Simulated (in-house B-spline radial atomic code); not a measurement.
# Ra⁴⁺: density, ELF and screening along the radius

How do the shells of Ra⁴⁺ show in real space, and how much do the settings move them?

Program: in-house B-spline radial atomic code version 1. Level of theory: several methods, spin-polarised, as named in each step; spherical all-electron atom at the radial basis limit. These are calculated values, not measurements, unless marked.

## 1. What is computed

```
element       : radium (Z = 88)
charge        : +4
electrons     : 84
configuration : [Xe] 4f14 5d10 6s2 6p4
nucleus       : point (non-relativistic runs) or finite (X2C runs)
```

The outer shells:

[Xe] 4f14 5d10 6s2 6p4
```
[Xe] core
4f [↑↓][↑↓][↑↓][↑↓][↑↓][↑↓][↑↓]
5d [↑↓][↑↓][↑↓][↑↓][↑↓]
6s [↑↓]
6p [↑↓][↑ ][↑ ]
```

Where spins are not typed, each open shell is filled with up spins first.

## 2. PBE, X2C, [Xe] 4f14 5d10 6s2 6p4

The run's settings:

```ini
Z = 88
electrons = 84.0
configuration = [Xe] 4f14 5d10 6s2 6p4
hamiltonian = x2c
method = pbe,pbe
spin_polarised = True
nucleus = fermi
rms_radius = 5.7211
mass_number = 226
atomic_mass = 226.025408186
speed_of_light = 137.035999084
```

Command:

```
$ python run_scf.py task.json out
```

task.json lists these runs, among others, and the program works through them in turn.

From the run's result record (rounded, not every field):

```text
status: converged
scf [iteration, energy, orbital gradient]:
  - [1, -24974.5597256, 1.18]
  - [2, -24977.6520678, 0.173]
  - [3, -24978.2525294, 0.0447]
  - [4, -24978.2968675, 0.0164]
  - [5, -24978.3006369, 0.0053]
  - [6, -24978.3013568, 0.00081]
  - [7, -24978.3013691, 0.000113]
  - [8, -24978.3013694, 1.35e-05]
  - [9, -24978.3013694, 9.87e-07]
  - [10, -24978.3013694, 7.27e-08]
energy [hartree]: {"total": -24978.3013694, "kinetic": 29933.1577483, "nuclear": -63803.9374367, "coulomb": 9339.30407037, "xc": -446.825751417}
orbitals [hartree, bohr; first row names the columns]:
  - ["name", "occ", "eps", "<r>", "<r^2>", "<1/r>", "r_max"]
  - ["1s up", 1.0, -3812.3477, 0.013651, 0.00026725, 129.49, 0.0077288]
  - ["1s down", 1.0, -3812.3449, 0.013651, 0.00026725, 129.49, 0.0077288]
  - ["2s up", 1.0, -701.57202, 0.060231, 0.0043691, 30.79, 0.051448]
  - ["2s down", 1.0, -701.57083, 0.060231, 0.0043691, 30.79, 0.051448]
  - ["2p up", 3.0, -595.57311, 0.055618, 0.0038058, 23.344, 0.042829]
  - ["2p down", 3.0, -595.57099, 0.055618, 0.0038059, 23.344, 0.042829]
  - ["3s up", 1.0, -175.11594, 0.15721, 0.028437, 10.932, 0.14608]
  - ["3s down", 1.0, -175.11432, 0.15721, 0.028437, 10.932, 0.14608]
  - ["3p up", 3.0, -145.1623, 0.16, 0.029817, 8.9878, 0.14706]
  - ["3p down", 3.0, -145.16044, 0.16, 0.029817, 8.9877, 0.14707]
  - ["3d up", 5.0, -115.55816, 0.14621, 0.025007, 8.1942, 0.1203]
  - ["3d down", 5.0, -115.55643, 0.14621, 0.025007, 8.1942, 0.1203]
  - ["4s up", 1.0, -44.00901, 0.34387, 0.13362, 4.5841, 0.32659]
  - ["4s down", 1.0, -44.00633, 0.34386, 0.13361, 4.5841, 0.3266]
  - ["4p up", 3.0, -34.136507, 0.36736, 0.15344, 3.885, 0.34566]
  - ["4p down", 3.0, -34.133671, 0.36734, 0.15343, 3.8851, 0.34566]
  - ["4d up", 5.0, -23.079933, 0.38436, 0.17026, 3.4532, 0.35074]
  - ["4d down", 5.0, -23.076774, 0.38434, 0.17023, 3.4534, 0.35074]
  - ["5s up", 1.0, -10.237234, 0.73243, 0.59995, 1.9621, 0.69005]
  - ["5s down", 1.0, -10.229963, 0.73244, 0.59989, 1.9619, 0.69014]
  - ["5p up", 3.0, -7.2668011, 0.82284, 0.76047, 1.6535, 0.76355]
  - ["5p down", 3.0, -7.2596385, 0.82237, 0.75935, 1.654, 0.76373]
  - ["4f up", 7.0, -11.37436, 0.38794, 0.17743, 3.0851, 0.30824]
  - ["4f down", 7.0, -11.37095, 0.38789, 0.17738, 3.0854, 0.30824]
  - ["5d up", 5.0, -3.9000488, 0.99345, 1.1232, 1.3273, 0.8815]
  - ["5d down", 5.0, -3.8870736, 0.98959, 1.1134, 1.3316, 0.88113]
  - ["6s up", 1.0, -2.5907996, 1.6282, 2.9484, 0.81528, 1.5062]
  - ["6s down", 1.0, -2.5327367, 1.6211, 2.9272, 0.82177, 1.4964]
  - ["6p up", 3.0, -1.8680299, 1.9302, 4.1496, 0.66701, 1.7699]
  - ["6p down", 1.0, -1.8028954, 1.9358, 4.1827, 0.66674, 1.7633]
sum_r [bohr^k]: {"-1": 760.0035, "1": 42.67538, "2": 45.34138}
radius_at_0.001 [bohr]: 3.551
radius_enclosing_fraction [bohr]: {"0.5": 0.3349, "0.9": 1.199, "0.99": 2.479}
slater [hartree]:
  F0(6s up,6s up): 0.55182
  F0(6s up,6s down): 0.55301
  F0(6s up,6p up): 0.50137
  G1(6s up,6p up): 0.3215
  F0(6s up,6p down): 0.50063
  F0(6s down,6s down): 0.55421
  F0(6s down,6p up): 0.50212
  F0(6s down,6p down): 0.50138
  G1(6s down,6p down): 0.31955
  F0(6p up,6p up): 0.46574
  F2(6p up,6p up): 0.25763
  F0(6p up,6p down): 0.46506
  F2(6p up,6p down): 0.25668
  F0(6p down,6p down): 0.46438
  F2(6p down,6p down): 0.25574
```

Run time: 0.19 s. Hardware: 1 thread, shared host.

radius_at_0.001 is where the density falls to 0.001 electrons per bohr³.

Fields along the radius, from the same record (one point in 2):

| r (bohr) | 4πr²n (1/bohr) | ELF | screened charge r·V (e) | reduced gradient s | 4πr²(n↑−n↓) |
| --- | --- | --- | --- | --- | --- |
| 0.00315 | 89.84 | 0.9981 | 85.74 | 0.7142 | 0.00002 |
| 0.00489 | 117.9 | 0.9934 | 84.61 | 0.6935 | 0.0009090 |
| 0.00758 | 132.7 | 0.9639 | 83.01 | 0.7282 | 0.004059 |
| 0.0118 | 123.7 | 0.7427 | 80.73 | 0.7745 | 0.01316 |
| 0.0182 | 109.8 | 0.3372 | 77.63 | 0.6000 | 0.03162 |
| 0.0282 | 134.8 | 0.4951 | 73.27 | 0.2903 | 0.04969 |
| 0.0438 | 170.6 | 0.7428 | 67.42 | 0.3765 | 0.02766 |
| 0.0679 | 139.9 | 0.4209 | 60.11 | 0.4564 | -0.002969 |
| 0.105 | 151.9 | 0.5498 | 51.19 | 0.2038 | 0.07837 |
| 0.163 | 134.3 | 0.5968 | 41.06 | 0.4520 | 0.01048 |
| 0.253 | 101.1 | 0.4239 | 30.49 | 0.1595 | 0.1342 |
| 0.392 | 93.84 | 0.6768 | 20.56 | 0.4244 | 0.006518 |
| 0.608 | 37.56 | 0.3427 | 13.32 | 0.3996 | 0.3722 |
| 0.942 | 24.17 | 0.6323 | 8.137 | 0.5263 | -0.03970 |
| 1.46 | 8.587 | 0.3917 | 5.332 | 0.6577 | 1.170 |
| 2.26 | 2.799 | 0.7000 | 4.196 | 1.206 | 1.042 |
| 3.51 | 0.1757 | 0.1458 | 4.006 | 4.836 | 0.07586 |
| 5.44 | 0.0007118 | 0.0001956 | 4.000 | 44.47 | 0.0002924 |

## 3. Hartree-Fock, X2C, [Xe] 4f14 5d10 6s2 6p4

The settings differ from step 2 so:

```diff
@@ -4,3 +4,3 @@
 hamiltonian = x2c
-method = pbe,pbe
+method = hf
 spin_polarised = True
```

Results of the run:

```text
status: converged
scf [iteration, energy, orbital gradient]:
  - [1, -24967.625093, 1.2]
  - [2, -24971.1462521, 0.118]
  - [3, -24971.331873, 0.0404]
  - [4, -24971.3548029, 0.0147]
  - [5, -24971.3587148, 0.00365]
  - [6, -24971.3589511, 0.000595]
  - [7, -24971.3589565, 0.000235]
  - [8, -24971.3589575, 4.86e-05]
  - [9, -24971.3589576, 4.2e-06]
  - [10, -24971.3589576, 3.72e-07]
energy [hartree]: {"total": -24971.3589576, "kinetic": 29918.5550008, "nuclear": -63789.1949291, "coulomb": 9339.01579789, "exact_exchange": -439.73482708}
orbitals [hartree, bohr; first row names the columns]:
  - ["name", "occ", "eps", "<r>"]
  - ["1s up", 1.0, -3842.542, 0.013646]
  - ["1s down", 1.0, -3842.5364, 0.013646]
  - ["2s up", 1.0, -713.47197, 0.060188]
  - ["2s down", 1.0, -713.46982, 0.060188]
  - ["2p up", 3.0, -605.52739, 0.055629]
  - ["2p down", 3.0, -605.52223, 0.05563]
  - ["3s up", 1.0, -180.9829, 0.15695]
  - ["3s down", 1.0, -180.9782, 0.15695]
  - ["3p up", 3.0, -150.09727, 0.15985]
  - ["3p down", 3.0, -150.09037, 0.15985]
  - ["3d up", 5.0, -119.48032, 0.14629]
  - ["3d down", 5.0, -119.47761, 0.14629]
  - ["4s up", 1.0, -47.048174, 0.34349]
  - ["4s down", 1.0, -47.038396, 0.3435]
  - ["4p up", 3.0, -36.728879, 0.36623]
  - ["4p down", 3.0, -36.717445, 0.36628]
  - ["4d up", 5.0, -25.0437, 0.38302]
  - ["4d down", 5.0, -25.038008, 0.38298]
  - ["5s up", 1.0, -11.369122, 0.73695]
  - ["5s down", 1.0, -11.342808, 0.73771]
  - ["5p up", 3.0, -8.166005, 0.82458]
  - ["5p down", 3.0, -8.1407477, 0.82588]
  - ["4f up", 7.0, -12.569281, 0.38699]
  - ["4f down", 7.0, -12.565123, 0.38695]
  - ["5d up", 5.0, -4.3460957, 0.99352]
  - ["5d down", 5.0, -4.3248291, 0.98624]
  - ["6s up", 1.0, -2.9421406, 1.657]
  - ["6s down", 1.0, -2.7256697, 1.6422]
  - ["6p up", 3.0, -2.0683761, 1.937]
  - ["6p down", 1.0, -1.9605923, 1.9541]
sum_r [bohr^k]: {"-1": 759.7767, "1": 42.73864, "2": 45.63068}
```

Wall time 0.25 s (1 thread, shared host).

The record's radial tables, every 4th point:

| r (bohr) | 4πr²n (1/bohr) | ELF | screened charge r·V (e) | reduced gradient s | 4πr²(n↑−n↓) |
| --- | --- | --- | --- | --- | --- |
| 0.00316 | 89.97 | 0.9981 | 85.73 | 0.7128 | -0.0001327 |
| 0.00761 | 132.8 | 0.9636 | 82.99 | 0.7284 | 0.004116 |
| 0.0183 | 109.7 | 0.3343 | 77.58 | 0.5958 | 0.03320 |
| 0.0440 | 170.8 | 0.7434 | 67.35 | 0.3785 | 0.02639 |
| 0.106 | 152.9 | 0.5606 | 50.98 | 0.2043 | 0.07682 |
| 0.255 | 101.6 | 0.4342 | 30.29 | 0.1542 | 0.1318 |
| 0.612 | 37.02 | 0.3403 | 13.24 | 0.3932 | 0.3755 |
| 1.47 | 8.356 | 0.3820 | 5.326 | 0.6603 | 1.204 |
| 3.54 | 0.1703 | 0.1441 | 4.005 | 4.953 | 0.06959 |

## 4. LDA (VWN5), X2C, [Xe] 4f14 5d10 6s1 6p4 7p1

The run's settings:

```ini
Z = 88
electrons = 84.0
configuration = [Xe] 4f14 5d10 6s1 6p4 7p1
hamiltonian = x2c
method = lda,vwn
spin_polarised = True
nucleus = fermi
rms_radius = 5.7211
mass_number = 226
atomic_mass = 226.025408186
speed_of_light = 137.035999084
```

Results of the run:

```text
status: converged
scf [iteration, energy, orbital gradient]:
  - [1, -24958.029926, 1.2]
  - [2, -24961.3407404, 0.169]
  - [3, -24961.8873258, 0.0455]
  - [4, -24961.9313527, 0.0169]
  - [5, -24961.935453, 0.00525]
  - [6, -24961.9361461, 0.00086]
  - [7, -24961.9361583, 0.000116]
  - [8, -24961.9361586, 1.19e-05]
  - [9, -24961.9361586, 4.86e-07]
energy [hartree]: {"total": -24961.9361586, "kinetic": 29897.7841629, "nuclear": -63743.6258852, "coulomb": 9315.66762847, "xc": -431.762064821}
orbitals [hartree, bohr; first row names the columns]:
  - ["name", "occ", "eps", "<r>"]
  - ["1s up", 1.0, -3809.1984, 0.013663]
  - ["1s down", 1.0, -3809.191, 0.013663]
  - ["2s up", 1.0, -701.28527, 0.060275]
  - ["2s down", 1.0, -701.28179, 0.060275]
  - ["2p up", 3.0, -595.7258, 0.055631]
  - ["2p down", 3.0, -595.72162, 0.055631]
  - ["3s up", 1.0, -175.24451, 0.15734]
  - ["3s down", 1.0, -175.24076, 0.15734]
  - ["3p up", 3.0, -145.41395, 0.16007]
  - ["3p down", 3.0, -145.41001, 0.16007]
  - ["3d up", 5.0, -115.84866, 0.14624]
  - ["3d down", 5.0, -115.84498, 0.14624]
  - ["4s up", 1.0, -44.219509, 0.34414]
  - ["4s down", 1.0, -44.213869, 0.34413]
  - ["4p up", 3.0, -34.383976, 0.36762]
  - ["4p down", 3.0, -34.377876, 0.3676]
  - ["4d up", 5.0, -23.354301, 0.38456]
  - ["4d down", 5.0, -23.347642, 0.38452]
  - ["5s up", 1.0, -10.516581, 0.73177]
  - ["5s down", 1.0, -10.502203, 0.73141]
  - ["5p up", 3.0, -7.5421305, 0.82208]
  - ["5p down", 3.0, -7.5247302, 0.82075]
  - ["4f up", 7.0, -11.668526, 0.38793]
  - ["4f down", 7.0, -11.661583, 0.38785]
  - ["5d up", 5.0, -4.1714102, 0.99032]
  - ["5d down", 5.0, -4.1409367, 0.98453]
  - ["6s up", 1.0, -2.8204201, 1.5998]
  - ["6p up", 3.0, -2.0631805, 1.8815]
  - ["6p down", 1.0, -1.9727688, 1.8899]
  - ["7p up", 1.0, -0.90244998, 3.7632]
sum_r [bohr^k]: {"-1": 759.2212, "1": 44.55248, "2": 57.04626}
```

It took 0.16 s on 1 thread, shared host.

The record's radial tables, every 4th point:

| r (bohr) | 4πr²n (1/bohr) | ELF | screened charge r·V (e) | reduced gradient s | 4πr²(n↑−n↓) |
| --- | --- | --- | --- | --- | --- |
| 0.00374 | 101.2 | 0.9971 | 85.35 | 0.6988 | 0.01955 |
| 0.00951 | 130.9 | 0.8990 | 81.94 | 0.7581 | 0.02189 |
| 0.0242 | 120.4 | 0.3726 | 74.96 | 0.3584 | 0.06699 |
| 0.0615 | 149.2 | 0.5253 | 61.91 | 0.4800 | -0.004795 |
| 0.156 | 142.1 | 0.6446 | 42.13 | 0.4263 | 0.04099 |
| 0.398 | 91.21 | 0.6662 | 20.38 | 0.4382 | 0.001404 |
| 1.01 | 20.69 | 0.5895 | 7.812 | 0.5984 | 0.1687 |
| 2.57 | 1.389 | 0.1640 | 4.366 | 1.560 | 0.7768 |
| 6.54 | 0.02161 | 0.04891 | 4.001 | 8.994 | 0.02161 |

## 5. r2SCAN, non-rel., [Xe] 4f14 5d10 6s1 6p4 7s1

The run's settings:

```ini
Z = 88
electrons = 84.0
configuration = [Xe] 4f14 5d10 6s1 6p4 7s1
hamiltonian = nr
method = r2scan
spin_polarised = True
```

Results of the run:

```text
status: converged
scf [iteration, energy, orbital gradient]:
  - [1, -23094.1629323, 0.19]
  - [2, -23094.1775982, 0.00351]
  - [3, -23094.1777016, 0.00148]
  - [4, -23094.1777109, 0.000878]
  - [5, -23094.1777147, 0.000171]
  - [6, -23094.1777148, 3.78e-05]
  - [7, -23094.1777148, 7.23e-06]
  - [8, -23094.1777148, 2.06e-06]
  - [9, -23094.1777148, 5.17e-07]
energy [hartree]: {"total": -23094.1777148, "kinetic": 23089.4034436, "nuclear": -54693.4851216, "coulomb": 8914.43502842, "xc": -404.531065146}
orbitals [hartree, bohr; first row names the columns]:
  - ["name", "occ", "eps", "<r>"]
  - ["1s up", 1.0, -3369.9071, 0.017192]
  - ["1s down", 1.0, -3369.9009, 0.017192]
  - ["2s up", 1.0, -580.66473, 0.072071]
  - ["2s down", 1.0, -580.6634, 0.072071]
  - ["2p up", 3.0, -560.62684, 0.060826]
  - ["2p down", 3.0, -560.62311, 0.060826]
  - ["3s up", 1.0, -145.06199, 0.18003]
  - ["3s down", 1.0, -145.06002, 0.18003]
  - ["3p up", 3.0, -135.39052, 0.17101]
  - ["3p down", 3.0, -135.38727, 0.17101]
  - ["3d up", 5.0, -117.35602, 0.14859]
  - ["3d down", 5.0, -117.35258, 0.14859]
  - ["4s up", 1.0, -36.6004, 0.38728]
  - ["4s down", 1.0, -36.594022, 0.38725]
  - ["4p up", 3.0, -32.189825, 0.38802]
  - ["4p down", 3.0, -32.182662, 0.38798]
  - ["4d up", 5.0, -24.014035, 0.3872]
  - ["4d down", 5.0, -24.006264, 0.38714]
  - ["5s up", 1.0, -8.8293387, 0.82031]
  - ["5s down", 1.0, -8.8123102, 0.82053]
  - ["5p up", 3.0, -7.1929161, 0.86181]
  - ["5p down", 3.0, -7.1761283, 0.86095]
  - ["4f up", 7.0, -12.817659, 0.38065]
  - ["4f down", 7.0, -12.80953, 0.38052]
  - ["5d up", 5.0, -4.3873495, 0.98097]
  - ["5d down", 5.0, -4.3620353, 0.97396]
  - ["6s up", 1.0, -2.4863574, 1.7829]
  - ["6p up", 3.0, -2.0027944, 1.9526]
  - ["6p down", 1.0, -1.8496183, 1.9793]
  - ["7s up", 1.0, -1.0130737, 3.5467]
sum_r [bohr^k]: {"-1": 621.5169, "1": 45.46845, "2": 57.83535}
```

Wall time 0.2 s (1 thread, shared host).

Meta-GGA runs start from a PBE run whose iterations are not counted.

Fields along the radius, from the same record (one point in 4):

| r (bohr) | 4πr²n (1/bohr) | ELF | screened charge r·V (e) | reduced gradient s | 4πr²(n↑−n↓) |
| --- | --- | --- | --- | --- | --- |
| 0.00368 | 43.77 | 0.9977 | 85.75 | 0.4450 | 0.007878 |
| 0.00932 | 106.3 | 0.9687 | 82.60 | 0.5885 | 0.01797 |
| 0.0236 | 105.8 | 0.3406 | 75.97 | 0.5139 | 0.03663 |
| 0.0597 | 159.2 | 0.6555 | 63.22 | 0.4111 | 0.02875 |
| 0.151 | 150.1 | 0.6790 | 43.51 | 0.3492 | 0.1215 |
| 0.382 | 101.4 | 0.7232 | 21.54 | 0.3746 | 0.09990 |
| 0.966 | 24.43 | 0.7022 | 8.349 | 0.5376 | -0.06534 |
| 2.45 | 2.082 | 0.3638 | 4.416 | 1.231 | 1.200 |
| 6.19 | 0.02056 | 0.9851 | 4.001 | 9.631 | 0.02053 |

## 6. The runs side by side

| run | total energy (hartree) | highest level (eV) | radius holding 50 / 90 / 99 % (bohr) | radius at n = 0.001 (bohr) | ELF minima on the full grid (bohr) |
| --- | --- | --- | --- | --- | --- |
| PBE, X2C, [Xe] 4f14 5d10 6s2 6p4 | -24978.3014 | -49.059 | 0.335 / 1.20 / 2.48 | 3.55 | 0.018, 0.085, 0.20, 0.61, 1.5 |
| Hartree-Fock, X2C, [Xe] 4f14 5d10 6s2 6p4 | -24971.3590 | -53.350 | 0.335 / 1.20 / 2.50 | 3.56 | 0.018, 0.085, 0.20, 0.61, 1.5 |
| LDA (VWN5), X2C, [Xe] 4f14 5d10 6s1 6p4 7p1 | -24961.9362 | -24.557 | 0.335 / 1.20 / 3.21 | 4.61 | 0.019, 0.078, 0.20, 0.63, 1.3, 3.2 |
| r2SCAN, non-rel., [Xe] 4f14 5d10 6s1 6p4 7s1 | -23094.1777 | -27.567 | 0.342 / 1.22 / 3.18 | 4.49 | 0.024, 0.095, 0.24, 0.61, 1.5, 3.1 |

What this shows: In the first run ELF has 5 minima on the grid, which mark the borders between shells. On the record's full grid the screened charge (r times the electrostatic potential) falls from 87.8 near the nucleus to 4.00 at 6.8 bohr; far out it tends to the net charge, 4. The radius that holds 99 % of the electrons runs from 2.48 bohr (PBE, X2C, [Xe] 4f14 5d10 6s2 6p4) to 3.21 bohr (LDA (VWN5), X2C, [Xe] 4f14 5d10 6s1 6p4 7p1). The grid is coarse (about 24 % a step), so the places of minima are rough. For X2C runs ELF uses the non-relativistic kinetic energy density, and the fields carry no picture-change correction.
